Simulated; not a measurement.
# CHBClFOS with the probe H: a probe moved round a molecule

How does the energy of CHBClFOS (SMILES FC1(S)OB1Cl) with the probe H change over two coordinates at once? A grid of runs gives the map.

Computed with an electronic-structure code. Level: UKS PBE-D4/def2-SVPD.

## 1. Starting geometry

SMILES `FC1(S)OB1Cl`, 7 atoms, charge 0, spin multiplicity 1.

Atoms are counted from 1 here; the program's logs count them from 0.

Bond lengths: F1–C2 1.366 Å, C2–S3 1.803 Å, C2–O4 1.496 Å, C2–B5 1.522 Å, S3–H7 1.363 Å, O4–B5 1.354 Å, B5–Cl6 1.724 Å. Angles: F1–C2–S3 112.9°, F1–C2–O4 111.1°, F1–C2–B5 120.4°, S3–C2–O4 112.0°, S3–C2–B5 126.4°, O4–C2–B5 53.3°, C2–S3–H7 94.0°, C2–O4–B5 64.3°, C2–B5–O4 62.4°, C2–B5–Cl6 159.5°, O4–B5–Cl6 138.2°.

Geometry (Å):

```xyz
7
charge 0, multiplicity 1
F    -1.58813   -0.73516   -0.18423
C    -0.30453   -0.33527    0.05529
S     0.89631   -1.66210   -0.16168
O    -0.18470    0.31352    1.39816
B     0.00652    1.12873    0.33379
Cl    0.34261    2.79251    0.03460
H     0.89332   -1.57025   -1.52163
```

This geometry comes from a loose relaxation at PBE in a small basis, which is not shown.

## 2. Geometry optimisation

input.yaml reads:

```yaml
crystal:
  periodic: [false, false, false]
  atoms:
    - { symbol: F, position_ang: [-1.588132, -0.735159, -0.18423] }
    - { symbol: C, position_ang: [-0.304534, -0.335267, 0.055295] }
    - { symbol: S, position_ang: [0.896307, -1.662095, -0.161677] }
    - { symbol: O, position_ang: [-0.184696, 0.313522, 1.398159] }
    - { symbol: B, position_ang: [0.006523, 1.128732, 0.33379] }
    - { symbol: Cl, position_ang: [0.342611, 2.792515, 0.034595] }
    - { symbol: H, position_ang: [0.893322, -1.570248, -1.52163] }
basis:
  gaussian: { orbitals: def2-SVPD }
hamiltonian:
  xc: pbe
  dispersion: d4
output:
  forces: true
relax:
  f_tol: 0.003
  max_steps: 120
```

On the command line:

```sh
$ dft run input.yaml --threads 1 --pin off --max-ram 2560MiB --backend cpu --events-out ev --progress --plain --runs-dir out
```

The program printed:

```text
Warning: RAYON_NUM_THREADS=1 ignored (pool sized by the plan → 1); use --threads N
The last accepted step is kept in <dir> (removed where the run ends without a failure and the disk answers)
Engine: dft, aarch64-unknown-linux-gnu
Functional definition: PBE
  parameter kappa = 0.804
  parameter beta = 0.06672455060314922
  exchange = pbe_x(kappa = kappa, mu = beta*pi^2/3)
  correlation = pbe_c(beta = beta)
1308 factors; their error is unknown
mean field evaluation 1: about -29819.0524 eV, gradient 5.1e1 eV
mean field evaluation 2: about -29786.9479 eV, gradient 1.3e2 eV
mean field evaluation 4: about -29823.9954 eV, gradient 1.0e1 eV
mean field evaluation 8: about -29824.2072 eV, gradient 6.1e-2 eV
mean field evaluation 16: about -29824.1529 eV, gradient 7.6e-5 eV
mean field -29824.15288312 eV, -1096.0174029177 hartree, gradient 7.6e-5 eV, S^2 0.000000; 0 other end points of the search recorded, 0 dependent functions left out
the calculation of the forces begins
reference -29824.15294062 eV, -1096.0174050309 hartree; 31, 31 occupied and 117, 117 virtual orbitals, 1308 factors
relax step   1: F+E_penalty+E_count = -29824.34075238 eV  Δ(F+E_penalty+E_count) = +0.000e0 eV  max|allowed force component| = 1.315e-2 eV/Å  Δτ_max = 0.0000 Å  (28 SCF iters, accepted)
these checks for a lower state are left out or cut short: starts, cluster_reference, orbital_swaps, neighbouring_geometries, increment
1308 factors; their error is unknown
mean field -29824.15288944 eV, -1096.0174031500 hartree, gradient 1.7e-5 eV, S^2 0.000000; 0 other end points of the search recorded, 0 dependent functions left out
the calculation of the forces begins
reference -29824.15294695 eV, -1096.0174052634 hartree; 31, 31 occupied and 117, 117 virtual orbitals, 1308 factors
relax step   2: F+E_penalty+E_count = -29824.34076988 eV  Δ(F+E_penalty+E_count) = -1.750e-5 eV  max|allowed force component| = 1.086e-2 eV/Å  Δτ_max = 0.0023 Å  (34 SCF iters, accepted)
these checks for a lower state are left out or cut short: starts, cluster_reference, orbital_swaps, neighbouring_geometries, increment
1308 factors; their error is unknown
mean field -29824.15287740 eV, -1096.0174027074 hartree, gradient 1.7e-5 eV, S^2 0.000000; 0 other end points of the search recorded, 0 dependent functions left out
the calculation of the forces begins
reference -29824.15293491 eV, -1096.0174048212 hartree; 31, 31 occupied and 117, 117 virtual orbitals, 1308 factors
relax step   3: F+E_penalty+E_count = -29824.34080522 eV  Δ(F+E_penalty+E_count) = -3.535e-5 eV  max|allowed force component| = 8.464e-3 eV/Å  Δτ_max = 0.0119 Å  (33 SCF iters, accepted)
these checks for a lower state are left out or cut short: starts, cluster_reference, orbital_swaps, neighbouring_geometries, increment
1308 factors; their error is unknown
mean field evaluation 32: about -29824.2066 eV, gradient 8.3e-1 eV
mean field -29824.15288083 eV, -1096.0174028337 hartree, gradient 1.7e-5 eV, S^2 0.000000; 0 other end points of the search recorded, 0 dependent functions left out
the calculation of the forces begins
reference -29824.15293836 eV, -1096.0174049478 hartree; 31, 31 occupied and 117, 117 virtual orbitals, 1308 factors
relax step   4: F+E_penalty+E_count = -29824.34082292 eV  Δ(F+E_penalty+E_count) = -1.770e-5 eV  max|allowed force component| = 1.048e-2 eV/Å  Δτ_max = 0.0098 Å  (32 SCF iters, accepted)
these checks for a lower state are left out or cut short: starts, cluster_reference, orbital_swaps, neighbouring_geometries, increment
1308 factors; their error is unknown
mean field -29824.15287444 eV, -1096.0174025986 hartree, gradient 1.7e-5 eV, S^2 0.000000; 0 other end points of the search recorded, 0 dependent functions left out
the calculation of the forces begins
reference -29824.15293198 eV, -1096.0174047132 hartree; 31, 31 occupied and 117, 117 virtual orbitals, 1308 factors
relax step   5: F+E_penalty+E_count = -29824.34083285 eV  Δ(F+E_penalty+E_count) = -9.924e-6 eV  max|allowed force component| = 8.132e-3 eV/Å  Δτ_max = 0.0108 Å  (33 SCF iters, accepted)
these checks for a lower state are left out or cut short: starts, cluster_reference, orbital_swaps, neighbouring_geometries, increment
1308 factors; their error is unknown
mean field -29824.15286685 eV, -1096.0174023199 hartree, gradient 1.7e-5 eV, S^2 0.000000; 0 other end points of the search recorded, 0 dependent functions left out
the calculation of the forces begins
reference -29824.15292439 eV, -1096.0174044345 hartree; 31, 31 occupied and 117, 117 virtual orbitals, 1308 factors
relax step   6: F+E_penalty+E_count = -29824.34083227 eV  Δ(F+E_penalty+E_count) = +5.825e-7 eV  max|allowed force component| = 6.084e-3 eV/Å  Δτ_max = 0.0037 Å  (34 SCF iters, rejected (line search))
these checks for a lower state are left out or cut short: starts, cluster_reference, orbital_swaps, neighbouring_geometries, increment
1308 factors; their error is unknown
mean field -29824.15287898 eV, -1096.0174027656 hartree, gradient 5.8e-5 eV, S^2 0.000000; 0 other end points of the search recorded, 0 dependent functions left out
the calculation of the forces begins
reference -29824.15293652 eV, -1096.0174048802 hartree; 31, 31 occupied and 117, 117 virtual orbitals, 1308 factors
relax step   7: F+E_penalty+E_count = -29824.34083605 eV  Δ(F+E_penalty+E_count) = -3.200e-6 eV  max|allowed force component| = 8.981e-4 eV/Å  Δτ_max = 0.0008 Å  (22 SCF iters, accepted)
1308 factors; their error is unknown
mean field evaluation 64: about -29824.2052 eV, gradient 8.5e-1 eV
mean field -29824.15287898 eV, -1096.0174027656 hartree, gradient 5.8e-5 eV, S^2 0.000000; 1 other end points of the search recorded, 0 dependent functions left out
the calculation of the forces begins
reference -29824.15293652 eV, -1096.0174048802 hartree; 31, 31 occupied and 117, 117 virtual orbitals, 1308 factors
Total energy: -29824.34089359 eV, -1096.0243121751 hartree
Atom 0 at    -1.598286    -0.735859    -0.171339 Å, force    -0.000401    -0.000005    -0.000338 eV/Å
Atom 1 at    -0.312093    -0.339829     0.058371 Å, force     0.000324     0.000288     0.000646 eV/Å
Atom 2 at     0.883466    -1.670329    -0.164797 Å, force    -0.000165     0.000337    -0.000898 eV/Å
Atom 3 at    -0.183944     0.313592     1.399490 Å, force     0.000395    -0.000178    -0.000176 eV/Å
Atom 4 at     0.007713     1.123101     0.331548 Å, force    -0.000246    -0.000113    -0.000124 eV/Å
Atom 5 at     0.349179     2.784069     0.022202 Å, force    -0.000034    -0.000124     0.000006 eV/Å
Atom 6 at     0.915367    -1.542745    -1.521172 Å, force     0.000128    -0.000205     0.000886 eV/Å
Dipole moment:     0.195064     0.148241    -0.300268 e Å
```

It took 49 s on 1 thread of Arm Neoverse V2, shared host; peak memory 0.22 GiB.

Step by step:

| step | energy from step 1 (eV) | largest force component (eV/Å) |
| --- | --- | --- |
| 1 | 0.0000 | 0.0132 |
| 2 | 0.0000 | 0.0109 |
| 3 | -0.0001 | 0.0085 |
| 4 | -0.0001 | 0.0105 |
| 5 | -0.0001 | 0.0081 |
| 6 | -0.0001 | 0.0061 |
| 7 | -0.0001 | 0.0009 |

Distances of close pairs at the start and the end, largest changes first:

| bond | before (Å) | after (Å) | change (Å) |
| --- | --- | --- | --- |
| C2–O4 | 1.496 | 1.497 | +0.001 |
| O4–B5 | 1.354 | 1.354 | -0.001 |
| F1–C2 | 1.366 | 1.365 | -0.000 |
| S3–H7 | 1.363 | 1.363 | -0.000 |
| C2–B5 | 1.522 | 1.522 | -0.000 |
| B5–Cl6 | 1.724 | 1.724 | +0.000 |
| C2–S3 | 1.803 | 1.803 | -0.000 |

## 3. Reference: H radical by itself, as typed

input.yaml reads:

```yaml
crystal:
  periodic: [false, false, false]
  atoms:
    - { symbol: H, position_ang: [0.0, 0.0, 0.0] }
magnetization:
  spin_polarized: true
  initial_magnetization: 1
basis:
  gaussian: { orbitals: def2-SVPD }
hamiltonian:
  xc: pbe
```

On the command line:

```sh
$ dft run input.yaml --threads 1 --pin off --max-ram 2560MiB --backend cpu --events-out ev --progress --plain --runs-dir out
```

The program printed:

```text
Warning: RAYON_NUM_THREADS=1 ignored (pool sized by the plan → 1); use --threads N
[... 6 set-up lines as earlier in the session ...]
45 factors; their error is unknown
mean field evaluation 1: about -13.5666 eV, gradient 4.0e-1 eV
mean field evaluation 2: about -13.5686 eV, gradient 4.7e-2 eV
mean field evaluation 4: about -13.5684 eV, gradient 7.9e-5 eV
mean field -13.56837506 eV, -0.4986285866 hartree, gradient 7.7e-5 eV, S^2 0.750000; 0 other end points of the search recorded, 0 dependent functions left out
reference -13.56839901 eV, -0.4986294667 hartree; 1, 0 occupied and 7, 8 virtual orbitals, 45 factors
Total energy: -13.56839901 eV, -0.4986294667 hartree
```

It took 0.06 s on 1 thread of Arm Neoverse V2, shared host; peak memory 0.056 GiB.

## 4. Setting up the map

The probe is moved over the molecule's main plane (x and y are the axes of that plane, centred on the molecule).

The axes are (1) x of the probe's H atom: 13 values from −5.46 Å; (2) y of the probe's H atom: 9 values from −3.64 Å.

Nothing else is relaxed (molecule and probe rigid). Energies count from molecule and probe far apart, each relaxed in its own basis (no counterpoise correction). Points are written as (first, second).

The probe H moves over a plane: the molecule's main plane. The molecule is turned into the frame of its main axes, as the inputs below show.

Of the runs on the grid, 3 are shown in the steps below; the others differ only in the two coordinates.

## 5. The run at (−0.91 Å, −3.64 Å)

input.yaml reads:

```yaml
crystal:
  periodic: [false, false, false]
  atoms:
    - { symbol: F, position_ang: [1.161007, 1.33986, 0.338212] }
    - { symbol: C, position_ang: [0.613915, 0.105185, 0.137794] }
    - { symbol: S, position_ang: [1.825227, -1.225678, 0.2423] }
    - { symbol: O, position_ang: [-0.159776, 0.063394, -1.143469] }
    - { symbol: B, position_ang: [-0.892305, -0.0564, -0.011397] }
    - { symbol: Cl, position_ang: [-2.548069, -0.226361, 0.43656] }
    - { symbol: H, position_ang: [1.809469, -1.261611, 1.604471] }
    - { symbol: H, position_ang: [-0.91, -3.64, 0.0] }
magnetization:
  spin_polarized: true
  initial_magnetization: 1
basis:
  gaussian: { orbitals: def2-SVPD }
hamiltonian:
  xc: pbe
  dispersion: d4
output:
  forces: true
```

On the command line:

```sh
$ dft run input.yaml --threads 1 --pin off --max-ram 2560MiB --backend cpu --events-out ev --progress --plain --runs-dir out
```

The program printed:

```text
Warning: RAYON_NUM_THREADS=1 ignored (pool sized by the plan → 1); use --threads N
[... 6 set-up lines as earlier in the session ...]
1372 factors; their error is unknown
mean field evaluation 1: about -29832.5871 eV, gradient 3.6e1 eV
mean field evaluation 2: about -29799.7106 eV, gradient 9.3e1 eV
mean field evaluation 4: about -29837.5691 eV, gradient 7.4e0 eV
mean field evaluation 8: about -29837.7929 eV, gradient 2.1e-1 eV
mean field evaluation 16: about -29837.7383 eV, gradient 5.6e-4 eV
mean field -29837.73828656 eV, -1096.5166572857 hartree, gradient 1.9e-5 eV, S^2 0.750114; 0 other end points of the search recorded, 0 dependent functions left out
the calculation of the forces begins
reference -29837.73835010 eV, -1096.5166596208 hartree; 32, 31 occupied and 124, 125 virtual orbitals, 1372 factors
Total energy: -29837.94282404 eV, -1096.5241738993 hartree
Atom 0 at     1.161007     1.339860     0.338212 Å, force    -0.000488    -0.000288     0.001345 eV/Å
Atom 1 at     0.613915     0.105185     0.137794 Å, force    -0.003812    -0.001066    -0.003655 eV/Å
Atom 2 at     1.825227    -1.225678     0.242300 Å, force     0.004363     0.001241     0.001326 eV/Å
Atom 3 at    -0.159776     0.063394    -1.143469 Å, force     0.002526    -0.002293     0.001691 eV/Å
Atom 4 at    -0.892305    -0.056400    -0.011397 Å, force    -0.004583    -0.010661     0.000861 eV/Å
Atom 5 at    -2.548069    -0.226361     0.436560 Å, force     0.002073     0.002624     0.000196 eV/Å
Atom 6 at     1.809469    -1.261611     1.604471 Å, force    -0.000858    -0.001166    -0.001745 eV/Å
Atom 7 at    -0.910000    -3.640000     0.000000 Å, force     0.000779     0.011608    -0.000018 eV/Å
Dipole moment:    -0.136751    -0.186831     0.309142 e Å
```

It took 13 s on 1 thread of Arm Neoverse V2, shared host; peak memory 0.24 GiB.

On the map this point reads −3.2 kJ/mol.

## 6. Point (0.00 Å, 1.82 Å)

Changes to input.yaml since step 5:

```diff
@@ -10,3 +10,3 @@
     - { symbol: H, position_ang: [1.809469, -1.261611, 1.604471] }
-    - { symbol: H, position_ang: [-0.91, -3.64, 0.0] }
+    - { symbol: H, position_ang: [0.0, 1.82, 0.0] }
 magnetization:
```

On the command line:

```sh
$ dft run input.yaml --threads 1 --pin off --max-ram 2560MiB --backend cpu --events-out ev --progress --plain --runs-dir out
```

The program printed:

```text
Warning: RAYON_NUM_THREADS=1 ignored (pool sized by the plan → 1); use --threads N
[... 6 set-up lines as earlier in the session ...]
1372 factors; their error is unknown
mean field evaluation 1: about -29829.3041 eV, gradient 3.9e1 eV
mean field evaluation 2: about -29772.0863 eV, gradient 1.1e2 eV
mean field evaluation 4: about -29835.7918 eV, gradient 1.2e1 eV
mean field evaluation 8: about -29836.3918 eV, gradient 1.4e-1 eV
mean field evaluation 16: about -29836.3411 eV, gradient 1.8e-3 eV
mean field -29836.34105492 eV, -1096.4653099700 hartree, gradient 2.1e-5 eV, S^2 0.752299; 0 other end points of the search recorded, 0 dependent functions left out
the calculation of the forces begins
reference -29836.34111320 eV, -1096.4653121118 hartree; 32, 31 occupied and 124, 125 virtual orbitals, 1372 factors
Total energy: -29836.55795926 eV, -1096.4732810575 hartree
Atom 0 at     1.161007     1.339860     0.338212 Å, force     3.032906     0.412582     0.543444 eV/Å
Atom 1 at     0.613915     0.105185     0.137794 Å, force    -0.542239    -2.831595    -0.509732 eV/Å
Atom 2 at     1.825227    -1.225678     0.242300 Å, force    -0.009683     0.269443    -0.013781 eV/Å
Atom 3 at    -0.159776     0.063394    -1.143469 Å, force     1.011550    -0.829251    -0.778936 eV/Å
Atom 4 at    -0.892305    -0.056400    -0.011397 Å, force    -0.401987     1.483500     0.647528 eV/Å
Atom 5 at    -2.548069    -0.226361     0.436560 Å, force    -0.125674    -0.313033     0.071299 eV/Å
Atom 6 at     1.809469    -1.261611     1.604471 Å, force    -0.010761    -0.037575     0.036824 eV/Å
Atom 7 at     0.000000     1.820000     0.000000 Å, force    -2.954110     1.845929     0.003354 eV/Å
Dipole moment:     0.146359    -0.194445     0.325749 e Å
```

Wall time 11 s (1 thread of Arm Neoverse V2, shared host); peak memory 0.24 GiB.

On the map this point reads 130 kJ/mol.

## 7. Point (0.00 Å, 3.64 Å)

Changes to input.yaml since step 6:

```diff
@@ -10,3 +10,3 @@
     - { symbol: H, position_ang: [1.809469, -1.261611, 1.604471] }
-    - { symbol: H, position_ang: [0.0, 1.82, 0.0] }
+    - { symbol: H, position_ang: [0.0, 3.64, 0.0] }
 magnetization:
```

On the command line:

```sh
$ dft run input.yaml --threads 1 --pin off --max-ram 2560MiB --backend cpu --events-out ev --progress --plain --runs-dir out
```

The program printed:

```text
Warning: RAYON_NUM_THREADS=1 ignored (pool sized by the plan → 1); use --threads N
[... 6 set-up lines as earlier in the session ...]
1372 factors; their error is unknown
mean field evaluation 1: about -29832.5744 eV, gradient 3.6e1 eV
mean field evaluation 2: about -29800.1300 eV, gradient 9.2e1 eV
mean field evaluation 4: about -29837.5510 eV, gradient 7.3e0 eV
mean field evaluation 8: about -29837.7709 eV, gradient 2.0e-1 eV
mean field evaluation 16: about -29837.7163 eV, gradient 3.1e-4 eV
mean field -29837.71631548 eV, -1096.5158498634 hartree, gradient 5.3e-5 eV, S^2 0.750071; 0 other end points of the search recorded, 0 dependent functions left out
the calculation of the forces begins
reference -29837.71637726 eV, -1096.5158521336 hartree; 32, 31 occupied and 124, 125 virtual orbitals, 1372 factors
Total energy: -29837.91748832 eV, -1096.5232428288 hartree
Atom 0 at     1.161007     1.339860     0.338212 Å, force     0.037640    -0.037932     0.007442 eV/Å
Atom 1 at     0.613915     0.105185     0.137794 Å, force    -0.010195    -0.027559    -0.004791 eV/Å
Atom 2 at     1.825227    -1.225678     0.242300 Å, force    -0.002095     0.000688     0.001575 eV/Å
Atom 3 at    -0.159776     0.063394    -1.143469 Å, force     0.005390     0.001016     0.002265 eV/Å
Atom 4 at    -0.892305    -0.056400    -0.011397 Å, force    -0.003501     0.008643     0.002369 eV/Å
Atom 5 at    -2.548069    -0.226361     0.436560 Å, force     0.005602    -0.000428    -0.000740 eV/Å
Atom 6 at     1.809469    -1.261611     1.604471 Å, force    -0.000232    -0.000399    -0.000672 eV/Å
Atom 7 at     0.000000     3.640000     0.000000 Å, force    -0.032610     0.055971    -0.007448 eV/Å
Dipole moment:    -0.131376    -0.193717     0.310703 e Å
```

Run time: 11 s. Hardware: 1 thread of Arm Neoverse V2, shared host; peak memory 0.24 GiB.

That is −0.8 kJ/mol from the zero.

## 8. The map

104 points were computed, and 13 have no value (skipped by design, atoms too close, or no result). Energies in kJ/mol, from molecule and probe far apart, each relaxed in its own basis (no counterpoise correction):

```csv
"y of the probe's H atom (Å) ↓, x of the probe's H atom (Å) →",−5.46,−4.55,−3.64,−2.73,−1.82,−0.91,0.00,0.91,1.82,2.73,3.64,4.55,5.46
3.64,−1,−1,−2,−2,−3,−3,−1,2,1,−1,−2,−1,−1
2.73,−1,−2,−2,−1,−2,0,21,73,50,7,−2,−2,−1
1.82,−2,−1,9,26,17,9,130,–,312,37,0,−2,−1
0.91,−2,8,68,240,136,178,383,–,413,52,1,−2,−2
0.00,−1,22,252,–,–,–,–,–,351,59,7,−2,−2
−0.91,−2,16,140,–,428,–,196,–,–,–,16,−1,−2
−1.82,−2,2,27,75,62,−1,13,210,–,200,1,−2,−2
−2.73,−2,−2,0,4,3,−3,−2,38,31,4,0,−3,−2
−3.64,−1,−2,−2,−2,−3,−3,−3,0,1,−1,−3,−2,−2
```

The largest force on an atom (eV/Å) at each point:

| y of the probe's H atom (Å) ↓, x of the probe's H atom (Å) → | −5.46 | −4.55 | −3.64 | −2.73 | −1.82 | −0.91 | 0.00 | 0.91 | 1.82 | 2.73 | 3.64 | 4.55 | 5.46 |
| --- | --- | --- | --- | --- | --- | --- | --- | --- | --- | --- | --- | --- | --- |
| 3.64 | 0.0 | 0.0 | 0.0 | 0.0 | 0.0 | 0.0 | 0.1 | 0.2 | 0.1 | 0.0 | 0.0 | 0.0 | 0.0 |
| 2.73 | 0.0 | 0.0 | 0.0 | 0.1 | 0.1 | 0.1 | 0.8 | 2.3 | 1.6 | 0.3 | 0.0 | 0.0 | 0.0 |
| 1.82 | 0.0 | 0.1 | 0.3 | 0.8 | 1.0 | 1.2 | 3.5 | – | 9.4 | 1.3 | 0.1 | 0.0 | 0.0 |
| 0.91 | 0.0 | 0.3 | 1.6 | 6.1 | 6.7 | 12.2 | 11.1 | – | 11.0 | 1.6 | 0.1 | 0.0 | 0.0 |
| 0.00 | 0.0 | 0.7 | 8.9 | – | – | – | – | – | 9.1 | 1.6 | 0.4 | 0.0 | 0.0 |
| −0.91 | 0.0 | 0.5 | 4.0 | – | 18.6 | – | 6.4 | – | – | – | 0.9 | 0.1 | 0.0 |
| −1.82 | 0.0 | 0.2 | 0.8 | 1.9 | 2.5 | 1.6 | 1.6 | 12.3 | – | 13.9 | 0.8 | 0.0 | 0.0 |
| −2.73 | 0.0 | 0.0 | 0.1 | 0.2 | 0.2 | 0.1 | 0.2 | 1.7 | 1.9 | 1.3 | 0.2 | 0.0 | 0.0 |
| −3.64 | 0.0 | 0.0 | 0.0 | 0.0 | 0.0 | 0.0 | 0.0 | 0.1 | 0.1 | 0.1 | 0.0 | 0.0 | 0.0 |

## 9. Results

| quantity | value |
| --- | --- |
| lowest point | (−0.91 Å, −3.64 Å) [nearest 1 S and 1 B at 3.62 Å], −3.2 kJ/mol |
| highest computed point (blank points may lie higher) | (−1.82 Å, −0.91 Å), 432 kJ/mol above the lowest |
| largest force on an atom (eV/Å) | 0.0 at (−5.46 Å, 1.82 Å) to 18.6 at (−1.82 Å, −0.91 Å); 0.0 at the lowest point |
| time for the whole task | 26 min on 1 thread, shared host |

**Reading.** The lowest computed point is at (−0.91 Å, −3.64 Å) [nearest 1 S and 1 B at 3.62 Å], −3.2 kJ/mol from molecule and probe far apart, each relaxed in its own basis (no counterpoise correction). It lies at the edge of the scanned range, so the true minimum may lie outside. The grid is coarse, so the lowest point of the scanned range may lie between grid points; coordinates that were held can hide deeper minima. The highest computed point, (−1.82 Å, −0.91 Å) [nearest 1 Cl at 1.09 Å], lies 432 kJ/mol above the lowest. Between some neighbouring points the energy changes steeply, from close contacts of the rigid frames or a change of state; the map doesn't tell which. No counterpoise correction was made, so wells between separate parts tend to come out somewhat too deep.
